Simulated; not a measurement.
**Zn2As: a trial structure relaxed**

Where does Zn2As go from the start given, marcasite type (Pnnm, No. 58)?

Program: an electronic-structure code. Level of theory: DFT PBE, scalar-relativistic, plane waves, PAW. These are calculated values, not measurements.

## (1) The system as given

The structure is orthorhombic, space group Pnnm (No. 58). The conventional cell has a = 4.581 Å, b = 5.591 Å, c = 3.490 Å, α = 90.00°, β = 90.00°, γ = 90.00°. Zn (site symmetry m) is surrounded by 1 Zn at 2.28 Å and 3 As at 2.31 to 2.32 Å. As (site symmetry 2/m) has 6 Zn at 2.31 to 2.32 Å as nearest neighbours.

Structure file:

```cif
data_structure
_symmetry_space_group_name_H-M 'Pnnm'
_symmetry_Int_Tables_number 58
_cell_length_a 4.5805
_cell_length_b 5.5905
_cell_length_c 3.4900
_cell_angle_alpha 90.000
_cell_angle_beta 90.000
_cell_angle_gamma 90.000
_cell_volume 89.37
loop_
_atom_site_label
_atom_site_type_symbol
_atom_site_symmetry_multiplicity
_atom_site_Wyckoff_symbol
_atom_site_fract_x
_atom_site_fract_y
_atom_site_fract_z
_atom_site_occupancy
Zn1 Zn 4 g 0.20040 0.37870 0.00000 1
As1 As 2 a 0.00000 0.00000 0.00000 1
```

## (2) A first look at the start

Contents of input.yaml:

```yaml
crystal:
  lattice:
    - [4.5805443646, 0.0, 0.0]
    - [0.0, 5.5905190478, 0.0]
    - [0.0, 0.0, 3.4899778239]
  atoms:
    - { symbol: Zn, position: [0.2004, 0.3787, 0.0] }
    - { symbol: Zn, position: [0.7996, 0.6213, 0.0] }
    - { symbol: Zn, position: [0.7004, 0.1213, 0.5] }
    - { symbol: Zn, position: [0.2996, 0.8787, 0.5] }
    - { symbol: As, position: [0.0, 0.0, 0.0] }
    - { symbol: As, position: [0.5, 0.5, 0.5] }
basis:
  ecutwfc: 420
kpoints:
  mp_grid: { grid: [4, 4, 6] }
hamiltonian:
  xc: pbe
scf:
  occupations: { method: gaussian, width: 0.1 }
  lower_state_search: "off"
output:
  forces: true
  stress: true
  eigenvalues: true
```

Run with:

```sh
dft run input.yaml --threads 1 --pin off --max-ram 2560MiB --backend cpu --events-out ev --progress --plain --runs-dir out
```

Standard output (excerpt; [...] marks lines left out):

```text
[...]
SCF converged after 8 iterations
Free energy (F): -22985.314964 eV
[...]
E sigma→0 (E₀):  -22985.312352 eV
Entropy (-TS):   -0.005225 eV (-0.871 meV/atom)
Fermi energy:    13.250030 eV
[...]
--- Forces (eV/Å), atoms counted from 1 ---
  atom   1  Zn     0.00080574    -0.21135582     0.00000000
  atom   2  Zn    -0.00080574     0.21135582     0.00000000
  atom   3  Zn     0.00080574     0.21135582     0.00000000
  atom   4  Zn    -0.00080574    -0.21135582     0.00000000
  atom   5  As     0.00000000     0.00000000     0.00000000
  atom   6  As     0.00000000     0.00000000     0.00000000
[...]
--- Stress (GPa, compression-positive) ---
       35.080320       0.000000       0.000000
        0.000000      34.235894       0.000000
        0.000000       0.000000      40.250976
  P = ⅓ Tr σ = 36.5224 GPa (365.224 kbar)
--- Band table (eV; the first three rows and the last of 36) ---
[...]
```

Run time: 8.2 s. Hardware: 1 thread of Arm Neoverse V2, shared host; peak memory 0.41 GiB.

Read-out: pressure 36.5 GPa, largest force 0.21 eV/Å, gap on this mesh none (metal). With stress or forces this large, a rough relaxation on a coarse mesh goes ahead of the careful one.

## (3) A loose first relaxation

input.yaml, as its differences from that of step 2:

```diff
@@ -25 +25,6 @@
   eigenvalues: true
+relax:
+  adjacent_minimum: "off"
+  f_tol: 0.04
+  max_steps: 70
+  cell: { stress_tol: 0.4 }
```

Run with:

```sh
dft run input.yaml --threads 1 --pin off --max-ram 2560MiB --backend cpu --events-out ev --progress --plain --runs-dir out
```

Standard output:

```text
Warning: RAYON_NUM_THREADS=1 ignored (pool sized by the plan → 1); use --threads N
Engine: dft, aarch64-unknown-linux-gnu
Pseudopotentials: kind: paw
Pseudopotential: Zn, paw, valence charge 12, recommended cutoff 420 eV (normal), Zn.paw
Pseudopotential: As, paw, valence charge 15, recommended cutoff 420 eV (normal), As.paw
Functional definition: PBE
  parameter kappa = 0.804
  parameter beta = 0.06672455060314922
  exchange = pbe_x(kappa = kappa, mu = beta*pi^2/3)
  correlation = pbe_c(beta = beta)
Crystal: 6 atoms, lattice volume = 89.370 Å³
Basis set: ecut = 420 eV, 1743 PW (Γ), exchange–correlation on 64×80×48 points (8 copies of the dense FFT grid, shifted against one another)
Bands: 47, of which v1, the nominal top of the filled ones, is band 39 counted from 1 (38 counted from 0)
Symmetry: 8 space group operations
Space group: Pnnm (ITA 58), of the structure as read, at distance tolerance 4.5e-5 Å
k-points: 36 of 96
Non-local potential: Zn, projectors of the file, l = 0: 2, l = 1: 2, l = 2: 3, l = 3: 1
Non-local potential: As, projectors of the file, l = 0: 2, l = 1: 2, l = 2: 3, l = 3: 1
PAW form: soft (Blöchl's): semilocal exchange-correlation on the pseudo side does not see the compensation charge
PAW one-centre angular grid: Zn, 590 points (default); XC on 64 Gauss nodes
PAW one-centre angular grid: As, 590 points (default); XC on 64 Gauss nodes
Initial density: superposition of atomic densities (neutral atoms: chi_scale 0, normalization atom), corrected by the library's trained network
Initial wavefunctions: pseudopotential atomic-orbital guess
Functional: x = pbe(κ = 0.804, μ = 0.2195149727645171), c = pbe(β = 0.06672455060314922)
SCF iter   1: F=—  HF=-22985.315835 eV  |F-HF|=—  |Δ(HF+E_count)|=         —  Δρ=2.52e-3  dr2=3.33e-3  ethr=1.77e-3  ⟨swp⟩=6.9  Hψ=7183  notcnv=0  defer=18
preconditioner: auto → Kerker (q_TF=auto, 2.667 Å⁻¹)  [metal: Δε(μ)=0.107 eV  Ē_g=11.540 eV  σ=0.100 eV  W_gap=0.45  n_scr=32 (ndim 8)  ℏωp=29.9 eV  f_vac=0.000  D(μ)=1.07/eV (n_scr^D=4)]
SCF iter   2: F=—  HF=-22985.315122 eV  |F-HF|=—  |Δ(HF+E_count)|=   7.14e-4  Δρ=1.14e-3  dr2=9.65e-4  ethr=4.26e-6  ⟨swp⟩=2.0  Hψ=3356  notcnv=0  defer=24
SCF iter   3: F=—  HF=-22985.314964 eV  |F-HF|=—  |Δ(HF+E_count)|=   1.58e-4  Δρ=7.79e-4  dr2=4.13e-4  ethr=1.24e-6  ⟨swp⟩=2.0  Hψ=2994  notcnv=0  defer=24
SCF iter   4: F=—  HF=-22985.314951 eV  |F-HF|=—  |Δ(HF+E_count)|=   1.35e-5  Δρ=1.54e-4  dr2=2.32e-5  ethr=5.30e-7  ⟨swp⟩=2.0  Hψ=2648  notcnv=0  defer=24
SCF iter   5: F=—  HF=-22985.314984 eV  |F-HF|=—  |Δ(HF+E_count)|=   3.35e-5  Δρ=1.43e-4  dr2=1.70e-5  ethr=2.98e-8  ⟨swp⟩=2.9  Hψ=3092  notcnv=0  defer=24
SCF iter   6: F=—  HF=-22985.314965 eV  |F-HF|=—  |Δ(HF+E_count)|=   1.87e-5  Δρ=5.92e-5  dr2=3.70e-6  ethr=2.18e-8  ⟨swp⟩=2.0  Hψ=3012  notcnv=0  defer=24
SCF iter   7: F=—  HF=-22985.314964 eV  |F-HF|=—  |Δ(HF+E_count)|=   1.29e-6  Δρ=1.75e-5  dr2=2.28e-7  ethr=4.75e-9  ⟨swp⟩=2.0  Hψ=3012  notcnv=0  defer=24
SCF iter   8: F=-22985.314964 eV  HF=-22985.314964 eV  |F-HF|=2.93e-9  |Δ(HF+E_count)|=   7.35e-8  Δρ=3.85e-6  dr2=1.64e-8  ethr=1.28e-10  ⟨swp⟩=9.1  Hψ=7632  notcnv=0
SCF 1 converged in 8 iterations: F = -22985.314964 eV  dr2 = 1.64e-8
relax step   1: F+E_penalty+E_count = -22985.31496423 eV  Δ(F+E_penalty+E_count) = +0.000e0 eV  max|allowed force component| = 2.114e-1 eV/Å  Δτ_max = 0.0000 Å  P = +36.522 GPa  Ω = 89.370 Å³  (8 SCF iters, dr2 threshold 1.00e-7 eV, accepted)
Crystal: 6 atoms, lattice volume = 100.246 Å³
Basis set: ecut = 420 eV, 1957 PW (Γ), exchange–correlation on 64×80×48 points (8 copies of the dense FFT grid, shifted against one another)
Initial density: handed on by an earlier stage of this run
Initial wavefunctions: those handed on with the density
iter 1 solved again at ethr=5.89e-5 eV; its pass at ethr=3.10e-3 eV (dr2=4.60e-2 eV) is discarded
SCF iter   1: F=—  HF=-22987.124094 eV  |F-HF|=—  |Δ(HF+E_count)|=         —  Δρ=8.71e-3  dr2=4.94e-2  ethr=5.89e-5  ⟨swp⟩=2.0  Hψ=9662  notcnv=0
preconditioner: auto → Kerker (q_TF=auto, 2.617 Å⁻¹)  [metal: Δε(μ)=0.035 eV  Ē_g=10.987 eV  σ=0.100 eV  W_gap=0.19  n_scr=32 (ndim 8)  ℏωp=28.2 eV  f_vac=0.000  D(μ)=1.52/eV (n_scr^D=4)]
SCF iter   2: F=—  HF=-22987.113954 eV  |F-HF|=—  |Δ(HF+E_count)|=   1.01e-2  Δρ=2.62e-3  dr2=6.10e-3  ethr=5.89e-5  ⟨swp⟩=2.0  Hψ=2749  notcnv=0
SCF iter   3: F=—  HF=-22987.111207 eV  |F-HF|=—  |Δ(HF+E_count)|=   2.75e-3  Δρ=2.29e-3  dr2=4.39e-3  ethr=7.82e-6  ⟨swp⟩=2.0  Hψ=2524  notcnv=0
SCF iter   4: F=—  HF=-22987.110333 eV  |F-HF|=—  |Δ(HF+E_count)|=   8.74e-4  Δρ=6.61e-4  dr2=2.79e-4  ethr=5.63e-6  ⟨swp⟩=2.4  Hψ=2478  notcnv=0
SCF iter   5: F=—  HF=-22987.110558 eV  |F-HF|=—  |Δ(HF+E_count)|=   2.25e-4  Δρ=1.73e-4  dr2=3.61e-5  ethr=3.57e-7  ⟨swp⟩=2.0  Hψ=3335  notcnv=0
SCF iter   6: F=—  HF=-22987.110543 eV  |F-HF|=—  |Δ(HF+E_count)|=   1.49e-5  Δρ=8.83e-5  dr2=1.08e-5  ethr=4.63e-8  ⟨swp⟩=2.0  Hψ=3035  notcnv=0
SCF iter   7: F=—  HF=-22987.110550 eV  |F-HF|=—  |Δ(HF+E_count)|=   6.83e-6  Δρ=3.04e-5  dr2=9.09e-7  ethr=1.39e-8  ⟨swp⟩=2.0  Hψ=2622  notcnv=0
SCF iter   8: F=-22987.110551 eV  HF=-22987.110551 eV  |F-HF|=1.09e-8  |Δ(HF+E_count)|=   4.66e-7  Δρ=8.09e-6  dr2=6.84e-8  ethr=7.69e-10  ⟨swp⟩=7.5  Hψ=7739  notcnv=0
SCF 2 converged in 8 iterations: F = -22987.110551 eV  dr2 = 6.84e-8
relax step   2: F+E_penalty+E_count = -22987.11055073 eV  Δ(F+E_penalty+E_count) = -1.796e0 eV  max|allowed force component| = 1.440e-1 eV/Å  Δτ_max = 0.0073 Å  P = +17.708 GPa  Ω = 100.246 Å³  energy of the carried Pulay correction = -7.742e-3 eV  (8 SCF iters, dr2 threshold 6.00e-7 eV, accepted)
Crystal: 6 atoms, lattice volume = 110.951 Å³
Basis set: ecut = 420 eV, 2183 PW (Γ), exchange–correlation on 64×80×48 points (8 copies of the dense FFT grid, shifted against one another)
iter 1 solved again at ethr=3.59e-5 eV; its pass at ethr=3.10e-3 eV (dr2=2.80e-2 eV) is discarded
SCF iter   1: F=—  HF=-22987.933723 eV  |F-HF|=—  |Δ(HF+E_count)|=         —  Δρ=6.46e-3  dr2=3.01e-2  ethr=3.59e-5  ⟨swp⟩=2.0  Hψ=9843  notcnv=0
preconditioner: auto → Kerker (q_TF=auto, 2.573 Å⁻¹)  [metal: Δε(μ)=0.059 eV  Ē_g=10.466 eV  σ=0.100 eV  W_gap=0.32  n_scr=34 (ndim 8)  ℏωp=26.8 eV  f_vac=0.009  D(μ)=1.30/eV (n_scr^D=4)]
SCF iter   2: F=—  HF=-22987.928679 eV  |F-HF|=—  |Δ(HF+E_count)|=   5.04e-3  Δρ=2.31e-3  dr2=5.43e-3  ethr=3.59e-5  ⟨swp⟩=2.0  Hψ=2434  notcnv=0
SCF iter   3: F=—  HF=-22987.927175 eV  |F-HF|=—  |Δ(HF+E_count)|=   1.50e-3  Δρ=1.85e-3  dr2=3.05e-3  ethr=6.96e-6  ⟨swp⟩=2.0  Hψ=2510  notcnv=0
SCF iter   4: F=—  HF=-22987.926527 eV  |F-HF|=—  |Δ(HF+E_count)|=   6.48e-4  Δρ=5.21e-4  dr2=2.31e-4  ethr=3.92e-6  ⟨swp⟩=2.0  Hψ=2602  notcnv=0
SCF iter   5: F=—  HF=-22987.926633 eV  |F-HF|=—  |Δ(HF+E_count)|=   1.05e-4  Δρ=1.33e-4  dr2=2.87e-5  ethr=2.96e-7  ⟨swp⟩=2.0  Hψ=2728  notcnv=0
SCF iter   6: F=—  HF=-22987.926645 eV  |F-HF|=—  |Δ(HF+E_count)|=   1.29e-5  Δρ=5.07e-5  dr2=4.01e-6  ethr=3.67e-8  ⟨swp⟩=2.0  Hψ=3083  notcnv=0
SCF iter   7: F=—  HF=-22987.926646 eV  |F-HF|=—  |Δ(HF+E_count)|=   9.18e-7  Δρ=2.45e-5  dr2=6.00e-7  ethr=5.15e-9  ⟨swp⟩=2.0  Hψ=3097  notcnv=0
SCF iter   8: F=-22987.926647 eV  HF=-22987.926647 eV  |F-HF|=4.15e-8  |Δ(HF+E_count)|=   1.35e-7  Δρ=8.36e-6  dr2=9.63e-8  ethr=7.69e-10  ⟨swp⟩=5.9  Hψ=7369  notcnv=0
SCF 3 converged in 8 iterations: F = -22987.926647 eV  dr2 = 9.63e-8
relax step   3: F+E_penalty+E_count = -22987.92664655 eV  Δ(F+E_penalty+E_count) = -8.161e-1 eV  max|allowed force component| = 1.227e-1 eV/Å  Δτ_max = 0.0242 Å  P = +6.698 GPa  Ω = 110.951 Å³  energy of the carried Pulay correction = -1.455e-2 eV  (8 SCF iters, dr2 threshold 6.00e-7 eV, accepted)
[... from here on, the SCF cycles and remarks between the steps are left out ...]
relax step   4: F+E_penalty+E_count = -22988.14052122 eV  Δ(F+E_penalty+E_count) = -2.139e-1 eV  max|allowed force component| = 6.567e-2 eV/Å  Δτ_max = 0.0583 Å  P = +0.755 GPa  Ω = 119.249 Å³  energy of the carried Pulay correction = -1.935e-2 eV  (7 SCF iters, dr2 threshold 6.00e-7 eV, accepted)
relax step   5: F+E_penalty+E_count = -22988.15311889 eV  Δ(F+E_penalty+E_count) = -1.260e-2 eV  max|allowed force component| = 3.758e-2 eV/Å  Δτ_max = 0.0494 Å  P = -0.537 GPa  Ω = 121.355 Å³  energy of the carried Pulay correction = -2.051e-2 eV  (6 SCF iters, dr2 threshold 6.00e-7 eV, accepted)
relax step   6: F+E_penalty+E_count = -22988.15857367 eV  Δ(F+E_penalty+E_count) = -5.455e-3 eV  max|allowed force component| = 2.622e-3 eV/Å  Δτ_max = 0.0127 Å  P = +0.184 GPa  Ω = 119.965 Å³  energy of the carried Pulay correction = -1.974e-2 eV  (5 SCF iters, dr2 threshold 6.00e-7 eV, accepted)
relax step   7: F+E_penalty+E_count = -22988.15945948 eV  Δ(F+E_penalty+E_count) = -8.858e-4 eV  max|allowed force component| = 6.185e-3 eV/Å  Δτ_max = 0.0155 Å  P = +0.029 GPa  Ω = 120.429 Å³  energy of the carried Pulay correction = -2.000e-2 eV  (5 SCF iters, dr2 threshold 4.83e-7 eV, accepted)
relax step   8: F+E_penalty+E_count = -22988.23231028 eV  Δ(F+E_penalty+E_count) = -7.285e-2 eV  max|allowed force component| = 9.196e-3 eV/Å  Δτ_max = 0.0000 Å  P = +0.974 GPa  Ω = 120.429 Å³  stress off target by 1.39e0 GPa  SCF on the basis re-selected at this cell (its energy is not comparable with the rows above)  (7 SCF iters)
relax step   9: F+E_penalty+E_count = -22988.24380103 eV  Δ(F+E_penalty+E_count) = -1.149e-2 eV  max|allowed force component| = 1.090e-2 eV/Å  Δτ_max = 0.0232 Å  P = +0.294 GPa  Ω = 121.712 Å³  energy of the carried Pulay correction = -5.274e-4 eV  (5 SCF iters, dr2 threshold 6.00e-7 eV, accepted)
relax step  10: F+E_penalty+E_count = -22988.24564193 eV  Δ(F+E_penalty+E_count) = -1.841e-3 eV  max|allowed force component| = 7.761e-3 eV/Å  Δτ_max = 0.0229 Å  P = +0.043 GPa  Ω = 122.109 Å³  energy of the carried Pulay correction = -6.899e-4 eV  (5 SCF iters, dr2 threshold 4.50e-7 eV, accepted)
iter 1 solved again at ethr=6.48e-8 eV; its pass at ethr=3.10e-3 eV (dr2=5.05e-5 eV) is discarded
SCF iter   1: F=—  HF=-22988.244971 eV  |F-HF|=—  |Δ(HF+E_count)|=         —  Δρ=3.11e-4  dr2=2.82e-6  ethr=6.48e-8  ⟨swp⟩=2.9  Hψ=10542  notcnv=0
preconditioner: auto → LDOS  [metal: Δε(μ)=0.076 eV  Ē_g=9.946 eV  σ=0.100 eV  W_gap=0.41  n_scr=34 (ndim 8)  ℏωp=25.6 eV  f_vac=0.028  D(μ)=1.81/eV (n_scr^D=10)  β→1.0]
SCF iter   2: F=—  HF=-22988.246292 eV  |F-HF|=—  |Δ(HF+E_count)|=   1.32e-3  Δρ=3.74e-5  dr2=9.37e-7  ethr=3.62e-9  ⟨swp⟩=2.0  Hψ=2706  notcnv=0
SCF iter   3: F=—  HF=-22988.246291 eV  |F-HF|=—  |Δ(HF+E_count)|=   4.77e-7  Δρ=4.67e-5  dr2=1.46e-6  ethr=1.20e-9  ⟨swp⟩=2.2  Hψ=2933  notcnv=0
SCF iter   4: F=—  HF=-22988.246291 eV  |F-HF|=—  |Δ(HF+E_count)|=   1.61e-7  Δρ=1.41e-5  dr2=1.33e-7  ethr=1.20e-9  ⟨swp⟩=2.0  Hψ=2488  notcnv=0
SCF iter   5: F=—  HF=-22988.246291 eV  |F-HF|=—  |Δ(HF+E_count)|=   2.04e-8  Δρ=2.47e-6  dr2=4.57e-9  ethr=1.70e-10  ⟨swp⟩=2.0  Hψ=2486  notcnv=0
SCF iter   6: F=-22988.246291 eV  HF=-22988.246291 eV  |F-HF|=7.64e-11  |Δ(HF+E_count)|=  7.64e-11  Δρ=2.33e-7  dr2=4.45e-11  ethr=4.92e-12  ⟨swp⟩=4.2  Hψ=6085  notcnv=0
SCF 11 converged in 6 iterations: F = -22988.246291 eV  dr2 = 4.45e-11
relax step  11: F+E_penalty+E_count = -22988.24629097 eV  Δ(F+E_penalty+E_count) = -6.490e-4 eV  max|allowed force component| = 7.864e-3 eV/Å  Δτ_max = 0.0000 Å  P = +0.035 GPa  Ω = 122.109 Å³  stress off target by 1.31e-1 GPa  SCF on the basis re-selected at this cell (its energy is not comparable with the rows above)  (6 SCF iters)
basis re-selected at this cell: Δ(F+E_penalty+E_count) = -6.490e-4 eV, ΔP = -0.008 GPa vs the last step (what re-selecting the basis moved, of the pressure what is left beyond the Pulay correction that the steps carried, after the strain that the cell walked since its last selection, with what the two solves' SCF thresholds leave and, on support functions, any second-order correction that the steps lacked; it is no measure of the basis error at this ecutwfc). This SCF's stress stands 1.31e-1 GPa from its target on what of the cell is left free (relax.cell.stress_tol is 4.00e-1 GPa) and its largest allowed force component is 7.86e-3 eV/Å (relax.f_tol is 4.00e-2 eV/Å): within both
SCF converged after 6 iterations
Free energy (F): -22988.246291 eV
Harris-Foulkes:  -22988.246291 eV  (|F-HF|=7.64e-11)
Internal energy: -22988.237262 eV  (E = F + TS)
E sigma→0 (E₀):  -22988.241776 eV
Entropy (-TS):   -0.009029 eV (-1.505 meV/atom)
Fermi energy:    8.493747 eV
--- Per-component energies (eV) ---
  E_band       = -425.491667
  E_kinetic    = 727.428924
  E_local      = -10614.837015  (includes V_loc(G=0)·N_el)
  E_nonlocal   = 1108.909483
  E_hartree    = 4915.834683
  E_xc         = -705.686629
  E_vxc        = -364.022191  (∫ρ·V_xc dr)
  E_paw        = -10976.415876  (= ΣΔE_a)
  E_vpaw       = -1114.639468  (= ΣTr[D̂ρ^β])
  E_aug_tail   = -0.001408  (compensation charges beyond the density's cutoff)
  E_ewald      = -7443.469425
  E_smearing   = -0.009029  (= −TS)
  E_closure    = -0.000000  (closes the sum)
  Σ components = -22988.246291   (vs F -22988.246291, Δ=0.00e0)
--- Forces (eV/Å), atoms counted from 1 ---
  atom   1  Zn    -0.00158521     0.00786379     0.00000000
  atom   2  Zn     0.00158521    -0.00786379     0.00000000
  atom   3  Zn    -0.00158521    -0.00786379     0.00000000
  atom   4  Zn     0.00158521     0.00786379     0.00000000
  atom   5  As     0.00000000     0.00000000     0.00000000
  atom   6  As     0.00000000     0.00000000     0.00000000
  max |Σ_I F_I| component: 8.67e-19 eV/Å
--- Stress (GPa, compression-positive) ---
        0.008573       0.000000       0.000000
        0.000000       0.130572       0.000000
        0.000000       0.000000      -0.033948
  P = ⅓ Tr σ = 0.0351 GPa (0.351 kbar)
--- Band table (eV; the first three rows and the last of 36) ---
  k-point 0: bands = ["-27.0741", "-27.0735", "-27.0594", "-27.0589", "-27.0469", "-27.0466", "-27.0303", "-27.0300", "-27.0205", "-27.0204", "-3.7576", "-2.6098", "0.9505", "0.9725", "0.9922", "1.0554", "1.0914", "1.1076", "1.1284", "1.2345", "1.2356", "1.3186", "1.3240", "1.3255", "1.3328", "1.4102", "1.4179", "1.4610", "1.5218", "1.5479", "1.5832", "1.7216", "3.6008", "4.1220", "5.3559", "6.2869", "6.4438", "6.8108", "7.3575", "8.2023", "9.2466", "11.2638", "11.6788", "13.4915", "14.0503", "14.3253", "15.3310"]
  k-point 1: bands = ["-27.0739", "-27.0735", "-27.0593", "-27.0589", "-27.0470", "-27.0467", "-27.0304", "-27.0301", "-27.0202", "-27.0201", "-3.5884", "-2.5488", "0.9069", "0.9902", "1.0130", "1.0831", "1.1142", "1.1260", "1.1270", "1.2258", "1.2336", "1.3105", "1.3226", "1.3435", "1.3619", "1.3839", "1.4229", "1.4495", "1.5155", "1.5179", "1.5848", "1.7643", "3.8518", "4.3049", "4.4402", "5.7332", "6.2921", "6.9157", "7.2437", "7.9785", "10.2049", "11.2312", "12.3424", "12.4906", "12.5652", "14.2306", "14.3679"]
  k-point 2: bands = ["-27.0737", "-27.0734", "-27.0592", "-27.0590", "-27.0471", "-27.0469", "-27.0305", "-27.0304", "-27.0196", "-27.0195", "-3.1475", "-2.4801", "0.8828", "0.9723", "1.0719", "1.1194", "1.1444", "1.1459", "1.1733", "1.2082", "1.2484", "1.2778", "1.2886", "1.3381", "1.3741", "1.4183", "1.4418", "1.4463", "1.4818", "1.5164", "1.5826", "1.7931", "3.1708", "4.2801", "4.5322", "4.8607", "6.7219", "6.8819", "6.9359", "8.1694", "9.7408", "11.0654", "11.2935", "11.3945", "12.5822", "12.6701", "13.6775"]
  k-point 35: bands = ["-27.0735", "-27.0735", "-27.0591", "-27.0591", "-27.0471", "-27.0471", "-27.0305", "-27.0305", "-27.0192", "-27.0192", "-2.5618", "-2.5618", "0.9464", "0.9464", "1.0107", "1.0107", "1.0323", "1.0323", "1.2363", "1.2363", "1.2883", "1.2883", "1.3980", "1.3980", "1.4007", "1.4007", "1.5677", "1.5677", "1.5805", "1.5805", "1.8598", "1.8598", "3.2340", "3.2340", "3.7479", "3.7479", "5.0191", "5.0191", "9.6417", "9.6417", "11.8220", "11.8220", "12.1577", "12.1577", "13.9307", "13.9307", "14.7052"]
--- Relaxed structure (9 steps of the walk, 9 accepted, 2 SCFs on fresh bases) ---
  F+E_penalty+E_count = -22988.24629097 eV   max|allowed force component| = 7.864e-3 eV/Å   (the final SCF, on the basis selected at the relaxed cell)
  cell:  # Å, volume = 122.1088 Å³
    - [5.309617834277319, 0.0, 0.0]
    - [0.0, 5.733307415596101, 0.0]
    - [0.0, 0.0, 4.011238340179594]
  atoms:
    - { symbol: Zn, position: [0.21525499173666587, 0.4052553410465351, 0.0] }
    - { symbol: Zn, position: [0.7847450082633342, 0.5947446589534648, 0.0] }
    - { symbol: Zn, position: [0.715254991736666, 0.09474465895346484, 0.5] }
    - { symbol: Zn, position: [0.2847450082633341, 0.9052553410465352, 0.5] }
    - { symbol: As, position: [1.262385237719297e-19, -5.171623186638521e-20, 0.0] }
    - { symbol: As, position: [0.5, 0.5, 0.5] }
```

It took 1.8 min on 1 thread of Arm Neoverse V2, shared host; peak memory 0.48 GiB.

The steps of the relaxation:

| step | energy from step 1 (eV/cell) | largest force component (eV/Å) | pressure (GPa) | volume (Å³) |
| --- | --- | --- | --- | --- |
| 1 | 0.0000 | 0.2114 | 36.52 | 89.37 |
| 2 | -1.7956 | 0.1440 | 17.71 | 100.25 |
| 3 | -2.6117 | 0.1227 | 6.70 | 110.95 |
| 4 | -2.8256 | 0.0657 | 0.75 | 119.25 |
| 5 | -2.8382 | 0.0376 | -0.54 | 121.35 |
| 6 | -2.8436 | 0.0026 | 0.18 | 119.97 |
| 7 | -2.8445 | 0.0062 | 0.03 | 120.43 |
| 8 | -2.9173 | 0.0092 | 0.97 | 120.43 |
| 9 | -2.9288 | 0.0109 | 0.29 | 121.71 |
| 10 | -2.9307 | 0.0078 | 0.04 | 122.11 |
| 11 | -2.9313 | 0.0079 | 0.04 | 122.11 |

Step 1 is the start. Steps 8, 11 each repeat the geometry before them on a plane-wave basis chosen anew, so the energy can jump there without any move.

|  | before | after | change |
| --- | --- | --- | --- |
| a (Å) | 4.581 | 5.310 | +15.9 % |
| b (Å) | 5.591 | 5.733 | +2.6 % |
| c (Å) | 3.490 | 4.011 | +14.9 % |
| volume (Å³/atom) | 14.90 | 20.35 | +36.6 % |
| shortest distance (Å) | 2.283 | 2.531 | +10.9 % |
| space group (0.01 Å) | Pnnm | Pnnm | same |

Forces and stress were held to the start's 8 operations: a distortion of lower symmetry was not tested.

(Continued in part 2 of 2.)
